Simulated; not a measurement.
# YBiO3: from a guess to a relaxed structure, part 2 of 4

The task: take a trial cell of YBiO3 to zero force and stress.

DFT PBE, scalar-relativistic, plane waves, PAW.

## 3. Rough relaxation on the coarse mesh

input.yaml reads:

```yaml
crystal:
  lattice:
    - [0.0, 4.19758331, 4.19758331]
    - [4.19758331, 0.0, 4.19758331]
    - [4.19758331, 4.19758331, 0.0]
  atoms:
    - { symbol: "Y", position: [0.25, 0.25, 0.25] }
    - { symbol: "Y", position: [0.75, 0.75, 0.75] }
    - { symbol: Bi, position: [0.5, 0.5, 0.5] }
    - { symbol: Bi, position: [0.0, 0.0, 0.0] }
    - { symbol: O, position: [0.76000001, 0.23999999, 0.23999999] }
    - { symbol: O, position: [0.23999999, 0.76000001, 0.23999999] }
    - { symbol: O, position: [0.23999999, 0.76000001, 0.76000001] }
    - { symbol: O, position: [0.76000001, 0.23999999, 0.76000001] }
    - { symbol: O, position: [0.23999999, 0.23999999, 0.76000001] }
    - { symbol: O, position: [0.76000001, 0.76000001, 0.23999999] }
basis:
  ecutwfc: 420
kpoints:
  mp_grid: { grid: [4, 4, 4] }
hamiltonian:
  xc: pbe
scf:
  occupations: { method: gaussian, width: 0.1 }
  lower_state_search: "off"
output:
  forces: true
  stress: true
  eigenvalues: true
relax:
  adjacent_minimum: "off"
  f_tol: 0.04
  max_steps: 70
  cell: { stress_tol: 0.4 }
```

Started as:

```sh
dft run input.yaml --threads 1 --pin off --max-ram 2560MiB --backend cpu --events-out ev --progress --plain --runs-dir out
```

Log:

```text
Warning: RAYON_NUM_THREADS=1 ignored (pool sized by the plan → 1); use --threads N
Engine: dft, aarch64-unknown-linux-gnu
Pseudopotentials: kind: paw
Pseudopotential: Y, paw, valence charge 11, recommended cutoff 420 eV (normal), Y.paw
Pseudopotential: Bi, paw, valence charge 15, recommended cutoff 420 eV (normal), Bi.paw
Pseudopotential: O, paw, valence charge 6, recommended cutoff 420 eV (normal), O.paw
Functional definition: PBE
  parameter kappa = 0.804
  parameter beta = 0.06672455060314922
  exchange = pbe_x(kappa = kappa, mu = beta*pi^2/3)
  correlation = pbe_c(beta = beta)
Crystal: 10 atoms, lattice volume = 147.920 Å³
Basis set: ecut = 420 eV, 2891 PW (Γ), exchange–correlation on 80×80×80 points (8 copies of the dense FFT grid, shifted against one another)
Bands: 54, of which v1, the nominal top of the filled ones, is band 44 counted from 1 (43 counted from 0)
Symmetry: 48 space group operations
Space group: Fm-3m (ITA 225), of the structure as read, at distance tolerance 5.3e-5 Å
k-points: 8 of 64
Non-local potential: Y, projectors of the file, l = 0: 3, l = 1: 2, l = 2: 2, l = 3: 1
Non-local potential: Bi, projectors of the file, l = 0: 2, l = 1: 2, l = 2: 2, l = 3: 2
Non-local potential: O, projectors of the file, l = 0: 2, l = 1: 2, l = 2: 1
PAW form: soft (Blöchl's): semilocal exchange-correlation on the pseudo side does not see the compensation charge
PAW one-centre angular grid: Y, 590 points (default); XC on 64 Gauss nodes
PAW one-centre angular grid: Bi, 590 points (default); XC on 64 Gauss nodes
PAW one-centre angular grid: O, 110 points (default); XC on 64 Gauss nodes
Initial density: superposition of atomic densities (neutral atoms: chi_scale 0, normalization atom), corrected by the library's trained network
Initial wavefunctions: pseudopotential atomic-orbital guess
Functional: x = pbe(κ = 0.804, μ = 0.2195149727645171), c = pbe(β = 0.06672455060314922)
SCF iter   1: F=—  HF=-35891.171356 eV  |F-HF|=—  |Δ(HF+E_count)|=         —  Δρ=4.77e-3  dr2=3.53e-2  ethr=1.77e-3  ⟨swp⟩=6.0  Hψ=1530  notcnv=0
preconditioner: auto → Kerker (q_TF=auto, 2.502 Å⁻¹)  [metal: Δε(μ)=0.071 eV  Ē_g=16.071 eV  σ=0.100 eV  W_gap=0.38  n_scr=50 (ndim 8)  ℏωp=28.0 eV  f_vac=0.000  D(μ)=7.73/eV (n_scr^D=64)]
SCF iter   2: F=—  HF=-35891.169636 eV  |F-HF|=—  |Δ(HF+E_count)|=   1.72e-3  Δρ=2.35e-3  dr2=8.54e-3  ethr=4.01e-5  ⟨swp⟩=2.0  Hψ=567  notcnv=0
SCF iter   3: F=—  HF=-35891.169248 eV  |F-HF|=—  |Δ(HF+E_count)|=   3.87e-4  Δρ=6.14e-4  dr2=7.50e-4  ethr=9.71e-6  ⟨swp⟩=2.0  Hψ=571  notcnv=0
SCF iter   4: F=—  HF=-35891.169332 eV  |F-HF|=—  |Δ(HF+E_count)|=   8.35e-5  Δρ=1.42e-4  dr2=3.46e-5  ethr=8.53e-7  ⟨swp⟩=2.0  Hψ=577  notcnv=0  defer=1
SCF iter   5: F=—  HF=-35891.169302 eV  |F-HF|=—  |Δ(HF+E_count)|=   2.97e-5  Δρ=3.84e-5  dr2=2.52e-6  ethr=3.93e-8  ⟨swp⟩=2.4  Hψ=687  notcnv=0  defer=1
SCF iter   6: F=—  HF=-35891.169303 eV  |F-HF|=—  |Δ(HF+E_count)|=   1.02e-6  Δρ=1.02e-5  dr2=1.86e-7  ethr=2.86e-9  ⟨swp⟩=2.0  Hψ=609  notcnv=0  defer=1
SCF iter   7: F=-35891.169303 eV  HF=-35891.169303 eV  |F-HF|=3.67e-9  |Δ(HF+E_count)|=   4.58e-8  Δρ=3.08e-6  dr2=2.20e-8  ethr=1.14e-10  ⟨swp⟩=9.4  Hψ=1983  notcnv=0
SCF 1 converged in 7 iterations: F = -35891.169303 eV  dr2 = 2.20e-8
relax step   1: F+E_penalty+E_count = -35891.16930335 eV  Δ(F+E_penalty+E_count) = +0.000e0 eV  max|allowed force component| = 1.550e0 eV/Å  Δτ_max = 0.0000 Å  P = +18.830 GPa  Ω = 147.920 Å³  (7 SCF iters, dr2 threshold 1.00e-7 eV, accepted)
Crystal: 10 atoms, lattice volume = 170.639 Å³
Basis set: ecut = 420 eV, 3383 PW (Γ), exchange–correlation on 80×80×80 points (8 copies of the dense FFT grid, shifted against one another)
Initial density: handed on by an earlier stage of this run
Initial wavefunctions: those handed on with the density
iter 1 solved again at ethr=1.48e-3 eV; its pass at ethr=3.10e-3 eV (dr2=1.31e0 eV) is discarded
SCF iter   1: F=—  HF=-35892.784501 eV  |F-HF|=—  |Δ(HF+E_count)|=         —  Δρ=1.71e-2  dr2=1.32e0  ethr=1.48e-3  ⟨swp⟩=1.0  Hψ=2236  notcnv=0
preconditioner: auto → Resta (q_TF=auto, 2.443 Å⁻¹)  ε∞=3.8  [insulator: Δε(μ)=0.212 eV  Ē_g=15.500 eV  σ=0.100 eV  W_gap=0.77  n_scr=50 (ndim 8)  ℏωp=26.1 eV  f_vac=0.000  D(μ)=2.60/eV (n_scr^D=14)  ε∞_Penn≈3.8]
SCF iter   2: F=—  HF=-35892.441452 eV  |F-HF|=—  |Δ(HF+E_count)|=   3.43e-1  Δρ=1.03e-2  dr2=1.94e-1  ethr=1.48e-3  ⟨swp⟩=2.2  Hψ=582  notcnv=0
preconditioner: auto → Kerker (q_TF=auto, 2.443 Å⁻¹)  [metal: Δε(μ)=0.049 eV  Ē_g=15.080 eV  σ=0.100 eV  W_gap=0.26  n_scr=50 (ndim 8)  ℏωp=26.1 eV  f_vac=0.000  D(μ)=5.68/eV (n_scr^D=50)]
SCF iter   3: F=—  HF=-35892.400312 eV  |F-HF|=—  |Δ(HF+E_count)|=   4.11e-2  Δρ=3.94e-3  dr2=3.36e-2  ethr=2.20e-4  ⟨swp⟩=2.1  Hψ=678  notcnv=0  defer=2
SCF iter   4: F=—  HF=-35892.402682 eV  |F-HF|=—  |Δ(HF+E_count)|=   2.37e-3  Δρ=2.66e-3  dr2=2.65e-2  ethr=3.82e-5  ⟨swp⟩=2.0  Hψ=584  notcnv=0  defer=3
SCF iter   5: F=—  HF=-35892.400781 eV  |F-HF|=—  |Δ(HF+E_count)|=   1.90e-3  Δρ=1.10e-3  dr2=1.70e-3  ethr=3.01e-5  ⟨swp⟩=1.5  Hψ=433  notcnv=0  defer=3
SCF iter   6: F=—  HF=-35892.400986 eV  |F-HF|=—  |Δ(HF+E_count)|=   2.05e-4  Δρ=9.54e-4  dr2=2.00e-3  ethr=1.93e-6  ⟨swp⟩=2.1  Hψ=542  notcnv=0  defer=3
SCF iter   7: F=—  HF=-35892.400900 eV  |F-HF|=—  |Δ(HF+E_count)|=   8.58e-5  Δρ=5.94e-4  dr2=8.17e-4  ethr=1.93e-6  ⟨swp⟩=1.0  Hψ=411  notcnv=0  defer=3
SCF iter   8: F=—  HF=-35892.400809 eV  |F-HF|=—  |Δ(HF+E_count)|=   9.08e-5  Δρ=2.22e-4  dr2=1.28e-4  ethr=9.29e-7  ⟨swp⟩=1.0  Hψ=414  notcnv=0  defer=3
SCF iter   9: F=—  HF=-35892.400797 eV  |F-HF|=—  |Δ(HF+E_count)|=   1.28e-5  Δρ=2.68e-5  dr2=1.85e-6  ethr=1.45e-7  ⟨swp⟩=1.1  Hψ=414  notcnv=0  defer=3
SCF iter  10: F=-35892.400797 eV  HF=-35892.400797 eV  |F-HF|=1.71e-8  |Δ(HF+E_count)|=   4.67e-8  Δρ=2.43e-6  dr2=2.19e-8  ethr=1.14e-9  ⟨swp⟩=9.5  Hψ=1819  notcnv=0
SCF 2 converged in 10 iterations: F = -35892.400797 eV  dr2 = 2.19e-8
relax step   2: F+E_penalty+E_count = -35892.40079653 eV  Δ(F+E_penalty+E_count) = -1.231e0 eV  max|allowed force component| = 1.121e0 eV/Å  Δτ_max = 0.0205 Å  P = -0.879 GPa  Ω = 170.639 Å³  energy of the carried Pulay correction = -6.548e-2 eV  (10 SCF iters, dr2 threshold 1.00e-6 eV, accepted)
Crystal: 10 atoms, lattice volume = 170.072 Å³
Basis set: ecut = 420 eV, 3287 PW (Γ), exchange–correlation on 80×80×80 points (8 copies of the dense FFT grid, shifted against one another)
iter 1 solved again at ethr=1.24e-4 eV; its pass at ethr=3.10e-3 eV (dr2=1.09e-1 eV) is discarded
SCF iter   1: F=—  HF=-35892.607821 eV  |F-HF|=—  |Δ(HF+E_count)|=         —  Δρ=6.31e-3  dr2=1.11e-1  ethr=1.24e-4  ⟨swp⟩=1.2  Hψ=1603  notcnv=0
preconditioner: auto → Kerker (q_TF=auto, 2.445 Å⁻¹)  [metal: Δε(μ)=0.087 eV  Ē_g=15.049 eV  σ=0.100 eV  W_gap=0.45  n_scr=50 (ndim 8)  ℏωp=26.1 eV  f_vac=0.000  D(μ)=5.17/eV (n_scr^D=26)]
SCF iter   2: F=—  HF=-35892.595682 eV  |F-HF|=—  |Δ(HF+E_count)|=   1.21e-2  Δρ=2.87e-3  dr2=2.96e-2  ethr=1.24e-4  ⟨swp⟩=1.1  Hψ=435  notcnv=0
SCF iter   3: F=—  HF=-35892.591540 eV  |F-HF|=—  |Δ(HF+E_count)|=   4.14e-3  Δρ=6.75e-4  dr2=5.94e-4  ethr=3.37e-5  ⟨swp⟩=2.0  Hψ=506  notcnv=0
SCF iter   4: F=—  HF=-35892.591581 eV  |F-HF|=—  |Δ(HF+E_count)|=   4.15e-5  Δρ=2.05e-4  dr2=1.87e-4  ethr=6.75e-7  ⟨swp⟩=2.0  Hψ=594  notcnv=0
SCF iter   5: F=—  HF=-35892.591557 eV  |F-HF|=—  |Δ(HF+E_count)|=   2.40e-5  Δρ=6.57e-5  dr2=1.33e-5  ethr=2.12e-7  ⟨swp⟩=2.0  Hψ=557  notcnv=0
SCF iter   6: F=-35892.591556 eV  HF=-35892.591557 eV  |F-HF|=6.07e-7  |Δ(HF+E_count)|=   4.56e-7  Δρ=1.29e-5  dr2=8.74e-7  ethr=1.14e-9  ⟨swp⟩=5.5  Hψ=2150  notcnv=0
SCF 3 converged in 6 iterations: F = -35892.591556 eV  dr2 = 8.74e-7
relax step   3: F+E_penalty+E_count = -35892.59155599 eV  Δ(F+E_penalty+E_count) = -1.908e-1 eV  max|allowed force component| = 5.953e-1 eV/Å  Δτ_max = 0.0347 Å  P = -0.326 GPa  Ω = 170.072 Å³  energy of the carried Pulay correction = -6.396e-2 eV  (6 SCF iters, dr2 threshold 1.00e-6 eV, accepted)
[... 10 lines left out ...]
relax step   4: F+E_penalty+E_count = -35892.64753960 eV  Δ(F+E_penalty+E_count) = -5.598e-2 eV  max|allowed force component| = 8.960e-2 eV/Å  Δτ_max = 0.0328 Å  P = -0.052 GPa  Ω = 169.672 Å³  energy of the carried Pulay correction = -6.289e-2 eV  (6 SCF iters, dr2 threshold 1.00e-6 eV, accepted)
[... 12 lines left out ...]
relax step   5: F+E_penalty+E_count = -35892.64891209 eV  Δ(F+E_penalty+E_count) = -1.372e-3 eV  max|allowed force component| = 1.183e-3 eV/Å  Δτ_max = 0.0041 Å  P = +0.002 GPa  Ω = 169.593 Å³  energy of the carried Pulay correction = -6.267e-2 eV  (6 SCF iters, dr2 threshold 5.02e-7 eV, accepted)
[... 11 lines left out ...]
relax step   6: F+E_penalty+E_count = -35892.78201364 eV  Δ(F+E_penalty+E_count) = -1.331e-1 eV  max|allowed force component| = 1.190e-3 eV/Å  Δτ_max = 0.0000 Å  P = +1.160 GPa  Ω = 169.593 Å³  stress off target by 1.16e0 GPa  SCF on the basis re-selected at this cell (its energy is not comparable with the rows above)  (6 SCF iters)
[... 13 lines left out ...]
relax step   7: F+E_penalty+E_count = -35892.78380319 eV  Δ(F+E_penalty+E_count) = -1.790e-3 eV  max|allowed force component| = 3.715e-5 eV/Å  Δτ_max = 0.0001 Å  P = +0.145 GPa  Ω = 171.258 Å³  energy of the carried Pulay correction = -4.957e-3 eV  (6 SCF iters, dr2 threshold 1.00e-6 eV, accepted)
iter 1 solved again at ethr=2.58e-8 eV; its pass at ethr=3.10e-3 eV (dr2=2.27e-5 eV) is discarded
SCF iter   1: F=—  HF=-35892.788439 eV  |F-HF|=—  |Δ(HF+E_count)|=         —  Δρ=9.96e-5  dr2=1.71e-6  ethr=2.58e-8  ⟨swp⟩=4.4  Hψ=3127  notcnv=0
preconditioner: auto → Kerker (q_TF=auto, 2.442 Å⁻¹)  [metal: Δε(μ)=0.049 eV  Ē_g=14.842 eV  σ=0.100 eV  W_gap=0.26  n_scr=50 (ndim 8)  ℏωp=26.0 eV  f_vac=0.000  D(μ)=7.05/eV (n_scr^D=58)]
SCF iter   2: F=—  HF=-35892.788688 eV  |F-HF|=—  |Δ(HF+E_count)|=   2.49e-4  Δρ=4.88e-5  dr2=3.46e-7  ethr=1.94e-9  ⟨swp⟩=2.0  Hψ=630  notcnv=0
SCF iter   3: F=—  HF=-35892.788714 eV  |F-HF|=—  |Δ(HF+E_count)|=   2.63e-5  Δρ=9.76e-6  dr2=3.53e-8  ethr=3.93e-10  ⟨swp⟩=2.0  Hψ=645  notcnv=0
iter 4 did not close the SCF: its close was put off for the readings that it lacked (scf_convergence_deferred on its scf_iter line)
SCF iter   4: F=-35892.788715 eV  HF=-35892.788715 eV  |F-HF|=3.43e-9  |Δ(HF+E_count)|=   8.35e-7  Δρ=8.07e-7  dr2=1.58e-9  ethr=4.01e-11  ⟨swp⟩=2.0  Hψ=591  notcnv=0
iter 5 did not close the SCF: its close was put off for the readings that it lacked (scf_convergence_deferred on its scf_iter line)
SCF iter   5: F=-35892.788715 eV  HF=-35892.788715 eV  |F-HF|=9.46e-11  |Δ(HF+E_count)|=   3.39e-9  Δρ=2.28e-7  dr2=1.14e-10  ethr=1.80e-12  ⟨swp⟩=2.0  Hψ=577  notcnv=0
SCF iter   6: F=-35892.788715 eV  HF=-35892.788715 eV  |F-HF|=1.46e-11  |Δ(HF+E_count)|=  1.46e-10  Δρ=2.46e-8  dr2=8.91e-13  ethr=1.00e-12  ⟨swp⟩=2.0  Hψ=1190  notcnv=0
SCF 8 converged in 6 iterations: F = -35892.788715 eV  dr2 = 8.91e-13
relax step   8: F+E_penalty+E_count = -35892.78871477 eV  Δ(F+E_penalty+E_count) = -4.912e-3 eV  max|allowed force component| = 3.737e-5 eV/Å  Δτ_max = 0.0000 Å  P = +0.156 GPa  Ω = 171.258 Å³  stress off target by 1.56e-1 GPa  SCF on the basis re-selected at this cell (its energy is not comparable with the rows above)  (6 SCF iters)
basis re-selected at this cell: Δ(F+E_penalty+E_count) = -4.912e-3 eV, ΔP = +0.011 GPa vs the last step (what re-selecting the basis moved, of the pressure what is left beyond the Pulay correction that the steps carried, after the strain that the cell walked since its last selection, with what the two solves' SCF thresholds leave and, on support functions, any second-order correction that the steps lacked; it is no measure of the basis error at this ecutwfc). This SCF's stress stands 1.56e-1 GPa from its target on what of the cell is left free (relax.cell.stress_tol is 4.00e-1 GPa) and its largest allowed force component is 3.74e-5 eV/Å (relax.f_tol is 4.00e-2 eV/Å): within both
SCF converged after 6 iterations
Free energy (F): -35892.788715 eV
Harris-Foulkes:  -35892.788715 eV  (|F-HF|=1.46e-11)
Internal energy: -35892.753470 eV  (E = F + TS)
E sigma→0 (E₀):  -35892.771092 eV
Entropy (-TS):   -0.035245 eV (-3.524 meV/atom)
Fermi energy:    10.604047 eV
--- Per-component energies (eV) ---
  E_band       = -423.134186
  E_kinetic    = 2247.574166
  E_local      = -6427.564039  (includes V_loc(G=0)·N_el)
  E_nonlocal   = 1519.667374
  E_hartree    = 2189.184202
  E_xc         = -1091.660718
  E_vxc        = -1250.481403  (∫ρ·V_xc dr)
  E_paw        = -27923.187854  (= ΣΔE_a)
  E_vpaw       = -890.711813  (= ΣTr[D̂ρ^β])
  E_aug_tail   = 0.013122  (compensation charges beyond the density's cutoff)
  E_ewald      = -6406.779723
  E_smearing   = -0.035245  (= −TS)
  E_closure    = -0.000000  (closes the sum)
  Σ components = -35892.788715   (vs F -35892.788715, Δ=0.00e0)
--- Forces (eV/Å), atoms counted from 1 ---
  atom   1  Y      0.00000000     0.00000000     0.00000000
  atom   2  Y     -0.00000000    -0.00000000    -0.00000000
  atom   3  Bi    -0.00000000     0.00000000    -0.00000000
  atom   4  Bi    -0.00000000     0.00000000    -0.00000000
  atom   5  O     -0.00003737    -0.00000000    -0.00000000
  atom   6  O      0.00000000    -0.00003737     0.00000000
  atom   7  O      0.00003737     0.00000000     0.00000000
  atom   8  O     -0.00000000     0.00003737    -0.00000000
  atom   9  O     -0.00000000    -0.00000000    -0.00003737
  atom  10  O      0.00000000     0.00000000     0.00003737
  max |Σ_I F_I| component: 1.43e-20 eV/Å
--- Stress (GPa, compression-positive) ---
        0.155882      -0.000000      -0.000000
       -0.000000       0.155882      -0.000000
       -0.000000      -0.000000       0.155882
  P = ⅓ Tr σ = 0.1559 GPa (1.559 kbar)
--- Band table (eV; the first three rows and the last of 8) ---
  k-point 0: bands = ["-35.3454", "-35.3424", "-15.1676", "-15.1676", "-15.1676", "-15.1445", "-15.1445", "-15.1445", "-12.5971", "-12.5971", "-12.2342", "-12.2342", "-12.1130", "-12.1130", "-12.1130", "-12.0953", "-12.0953", "-12.0953", "-9.2756", "-8.0157", "-8.0157", "-8.0157", "-6.7950", "-6.7950", "-2.0910", "3.5858", "3.6999", "3.6999", "3.6999", "5.6526", "5.6526", "5.6526", "7.1546", "7.1546", "7.1546", "7.1914", "7.1914", "7.1914", "7.5454", "7.5454", "7.9526", "7.9526", "7.9526", "10.2127", "10.2127", "10.3770", "10.5100", "10.5100", "10.5100", "11.2643", "11.2643", "11.2643", "11.9303", "11.9303"]
  k-point 1: bands = ["-35.3450", "-35.3429", "-15.1660", "-15.1647", "-15.1647", "-15.1508", "-15.1484", "-15.1484", "-12.5503", "-12.5503", "-12.2954", "-12.2954", "-12.1117", "-12.1105", "-12.1105", "-12.0979", "-12.0979", "-12.0977", "-9.1168", "-8.2411", "-7.8402", "-7.8402", "-6.9812", "-6.9812", "-1.5575", "1.6198", "4.1252", "4.1252", "5.1561", "5.4977", "5.7410", "5.7410", "6.7793", "6.7793", "6.7868", "6.7868", "7.2303", "7.2303", "7.2625", "7.4502", "7.6763", "7.6763", "7.8253", "10.5735", "10.5996", "10.5996", "10.9736", "11.0665", "11.0665", "11.5443", "11.5443", "11.6407", "11.6982", "11.9020"]
  k-point 2: bands = ["-35.3439", "-35.3439", "-15.1607", "-15.1607", "-15.1571", "-15.1571", "-15.1571", "-15.1571", "-12.4299", "-12.4299", "-12.4299", "-12.4299", "-12.1053", "-12.1053", "-12.1043", "-12.1043", "-12.1043", "-12.1043", "-8.7092", "-8.7092", "-7.4159", "-7.4159", "-7.4159", "-7.4159", "-0.2023", "-0.2023", "5.2234", "5.2234", "5.2235", "5.2235", "5.3549", "5.3549", "6.2290", "6.2290", "6.2290", "6.2290", "7.3892", "7.3892", "7.3892", "7.3892", "7.5342", "7.5342", "9.0882", "9.0883", "11.1264", "11.1264", "11.1264", "11.1264", "11.2309", "11.2309", "11.9510", "11.9510", "11.9510", "11.9510"]
  k-point 7: bands = ["-35.3439", "-35.3439", "-15.1786", "-15.1786", "-15.1580", "-15.1580", "-15.1405", "-15.1405", "-12.5325", "-12.5325", "-12.3257", "-12.3257", "-12.1100", "-12.1100", "-12.1045", "-12.1045", "-12.1000", "-12.1000", "-8.4112", "-8.4112", "-8.0247", "-8.0247", "-7.1553", "-7.1553", "0.1955", "0.1955", "4.0600", "4.0600", "5.2822", "5.2822", "5.5175", "5.5175", "6.2205", "6.2205", "6.7101", "6.7101", "6.7629", "6.7629", "7.0903", "7.0904", "7.4792", "7.4792", "10.2773", "10.2773", "11.4295", "11.4295", "11.5945", "11.5945", "11.6366", "11.6366", "11.7476", "11.7476", "12.1673", "12.1673"]
--- Relaxed structure (6 steps of the walk, 6 accepted, 2 SCFs on fresh bases) ---
  F+E_penalty+E_count = -35892.78871477 eV   max|allowed force component| = 3.737e-5 eV/Å   (the final SCF, on the basis selected at the relaxed cell)
  cell:  # Å, volume = 171.2580 Å³
    - [3.7817210893967224e-34, 4.407648938480372, 4.407648938480372]
    - [4.407648938480372, -4.832641571181437e-34, 4.407648938480372]
    - [4.407648938480372, 4.407648938480372, 5.429755822554363e-34]
  atoms:
    - { symbol: Y, position: [0.25000000000000006, 0.25000000000000006, 0.25000000000000006] }
    - { symbol: Y, position: [0.75, 0.75, 0.75] }
    - { symbol: Bi, position: [0.5000000000000001, 0.5000000000000001, 0.5000000000000001] }
    - { symbol: Bi, position: [4.132671939694693e-20, 3.719404745725297e-19, -2.066335969847377e-19] }
    - { symbol: O, position: [0.7499997970353439, 0.2500002029646563, 0.2500002029646563] }
    - { symbol: O, position: [0.2500002029646563, 0.7499997970353439, 0.2500002029646563] }
    - { symbol: O, position: [0.2500002029646565, 0.7499997970353437, 0.7499997970353437] }
    - { symbol: O, position: [0.7499997970353437, 0.2500002029646565, 0.7499997970353437] }
    - { symbol: O, position: [0.2500002029646563, 0.2500002029646563, 0.7499997970353439] }
    - { symbol: O, position: [0.7499997970353437, 0.7499997970353437, 0.2500002029646565] }
```

Wall time 32 s (1 thread of Arm Neoverse V2, shared host); peak memory 0.46 GiB.

Step by step:

| step | E - E(step 1) (eV/cell) | largest force component (eV/Å) | pressure (GPa) | volume (Å³) |
| --- | --- | --- | --- | --- |
| 1 | 0.0000 | 1.5502 | 18.83 | 147.92 |
| 2 | -1.2315 | 1.1208 | -0.88 | 170.64 |
| 3 | -1.4223 | 0.5953 | -0.33 | 170.07 |
| 4 | -1.4782 | 0.0896 | -0.05 | 169.67 |
| 5 | -1.4796 | 0.0012 | 0.00 | 169.59 |
| 6 | -1.6127 | 0.0012 | 1.16 | 169.59 |
| 7 | -1.6145 | 0.0000 | 0.14 | 171.26 |
| 8 | -1.6194 | 0.0000 | 0.16 | 171.26 |

Step 1 is the start. Steps 6, 8 each repeat the geometry before them on a plane-wave basis chosen anew, so the energy can jump there without any move.

Lengths and angles in the start's conventional setting:

|  | before | after | change |
| --- | --- | --- | --- |
| a (Å) | 8.395 | 8.815 | +5.0 % |
| b (Å) | 8.395 | 8.815 | +5.0 % |
| c (Å) | 8.395 | 8.815 | +5.0 % |
| volume (Å³/atom) | 14.79 | 17.13 | +15.8 % |
| shortest distance (Å) | 2.015 | 2.204 | +9.4 % |
| space group (0.01 Å) | Fm-3m | Pm-3m | changed |

(Part 2 of 4 ends here.)
